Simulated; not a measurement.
# Mg7VO8, 16 atoms: a single-point run on a GPU

Wanted: the ground state of Mg7VO8 in a cell of 16 atoms at the typed geometry; the run's time is noted too.

Program: development build. Level of theory: DFT, PBE, NC default, scalar-relativistic. These are calculated values, not measurements.

**1. Starting point**

The structure is cubic, space group Fm-3m (No. 225). The conventional cell has a = 8.424 Å, b = 8.424 Å, c = 8.424 Å, α = 90.00°, β = 90.00°, γ = 90.00°. V (site symmetry m-3m) is surrounded by 6 O at 2.11 Å. O (site symmetry -43m) has 6 Mg at 2.11 Å as nearest neighbours. Mg (site symmetry mmm) is surrounded by 6 O at 2.11 Å. O (site symmetry 4mm) is surrounded by 1 V at 2.11 Å and 5 Mg at 2.11 Å. Mg (site symmetry m-3m) is surrounded by 6 O at 2.11 Å.

As a file:

```cif
data_structure
_symmetry_space_group_name_H-M 'Fm-3m'
_symmetry_Int_Tables_number 225
_cell_length_a 8.4240
_cell_length_b 8.4240
_cell_length_c 8.4240
_cell_angle_alpha 90.000
_cell_angle_beta 90.000
_cell_angle_gamma 90.000
_cell_volume 597.80
loop_
_atom_site_label
_atom_site_type_symbol
_atom_site_symmetry_multiplicity
_atom_site_Wyckoff_symbol
_atom_site_fract_x
_atom_site_fract_y
_atom_site_fract_z
_atom_site_occupancy
V1 V 4 a 0.00000 0.00000 0.00000 1
O1 O 8 c 0.25000 0.75000 0.75000 1
Mg1 Mg 24 d 0.25000 0.25000 0.00000 1
O2 O 24 e 0.50000 0.00000 0.75000 1
Mg2 Mg 4 b 0.50000 0.00000 0.00000 1
```

**2. The calculation**

Input file input.yaml:

```yaml
crystal:
  lattice:
    - [0.0, 4.212, 4.212]
    - [4.212, 0.0, 4.212]
    - [4.212, 4.212, 0.0]
  atoms:
    - { symbol: V, position: [0.0, 0.0, 0.0], spin: 3.0 }
    - { symbol: O, position: [0.25, 0.25, 0.25] }
    - { symbol: Mg, position: [0.0, 0.0, 0.5] }
    - { symbol: O, position: [0.25, 0.25, 0.75] }
    - { symbol: Mg, position: [0.0, 0.5, 0.0] }
    - { symbol: O, position: [0.25, 0.75, 0.25] }
    - { symbol: Mg, position: [0.0, 0.5, 0.5] }
    - { symbol: O, position: [0.25, 0.75, 0.75] }
    - { symbol: Mg, position: [0.5, 0.0, 0.0] }
    - { symbol: O, position: [0.75, 0.25, 0.25] }
    - { symbol: Mg, position: [0.5, 0.0, 0.5] }
    - { symbol: O, position: [0.75, 0.25, 0.75] }
    - { symbol: Mg, position: [0.5, 0.5, 0.0] }
    - { symbol: O, position: [0.75, 0.75, 0.25] }
    - { symbol: Mg, position: [0.5, 0.5, 0.5] }
    - { symbol: O, position: [0.75, 0.75, 0.75] }
kpoints:
  mp_grid: { grid: [1, 1, 1], shift: [0, 0, 0] }
hamiltonian:
  xc: pbe
  pseudopotentials: { kind: nc }
magnetization:
  spin_polarized: true
scf:
  occupations: { method: fermi_dirac, width: "0.01 eV" }
output:
  dos: {}
```

On the command line:

```sh
$ dft run input.yaml --threads 8 --max-ram=40GiB --events-out ev
```

The run wrote its events to ev, one JSON record a line, each with the seconds since the start. This is an excerpt: events on set-up of hardware, phases and memory, routine notices, empty fields, the tables of k points, levels and occupations and some bookkeeping fields are left out, and numbers are rounded. The stream was stored slimmed: long arrays are kept only as their count, sum of squares and largest size, and of events that repeat many times not all were kept.

ev, cut to the lines that bear on the results:

```text
{"event":"step_started","wall_s":0.039,"data":{"kind":"scf"}}
{"event":"scf_started","wall_s":0.289,"data":{"index":0,"role":"production"}}
[...]
{"event":"finished","wall_s":1.319,"data":{"n_iterations":10,"converged":true,"free_energy_ev":-17132.345212,"memory":{"peak_rss_gib":1.391724}}}
{"event":"device_alloc_peak","wall_s":1.345,"data":{"alloc_peak_gib":[2.540337]}}
{"event":"step_finished","wall_s":1.346,"data":{"kind":"scf"}}
```

It took 2 s on 1 × NVIDIA GB300 with 8 threads of Arm Neoverse V2 (Grace), shared host; peak host memory 1.4 GiB. Peak allocation on the GPU: 2.5 GiB.

**3. Read from the stream**

Residual in the first SCF:

(pass, log10 dr2): (1, 1.3), (2, 0.5), (3, 0.0), (4, -0.7), (5, -2.1), (6, -2.9), (7, -4.1), (8, -5.0), (9, -6.8), (10, -8.5)

Time by stage:

```
       stage  seconds  share (%)
    start-up     0.29         21
   first SCF        1         75
all after it    0.051          4
```

**4. What came out**

```
                        quantity                                                                          value
  time per pass of the first SCF                                                                          0.1 s
                     free energy                                            -17132.3452 eV (-1070.7716 eV/atom)
            electrons solved for                                                                            131
               SCF passes in all                                                                             10
total and absolute magnetisation                                                                  3.00, 3.19 μB
                    site moments                                         V +2.06, O -0.00 to +0.00, Mg +0.00 μB
                       wall time  2 s (1 × NVIDIA GB300 with 8 threads of Arm Neoverse V2 (Grace), shared host)
```

What this shows: The largest share of the engine's clock (75 %) was the first SCF. The moments add up almost wholly; this is the state that this run reached, and no search of other orders stands behind it. With one magnetic atom in the cell no antiparallel order can form. The k sampling stands for a supercell only 5 Å thick at its thinnest, so the values belong to these settings.
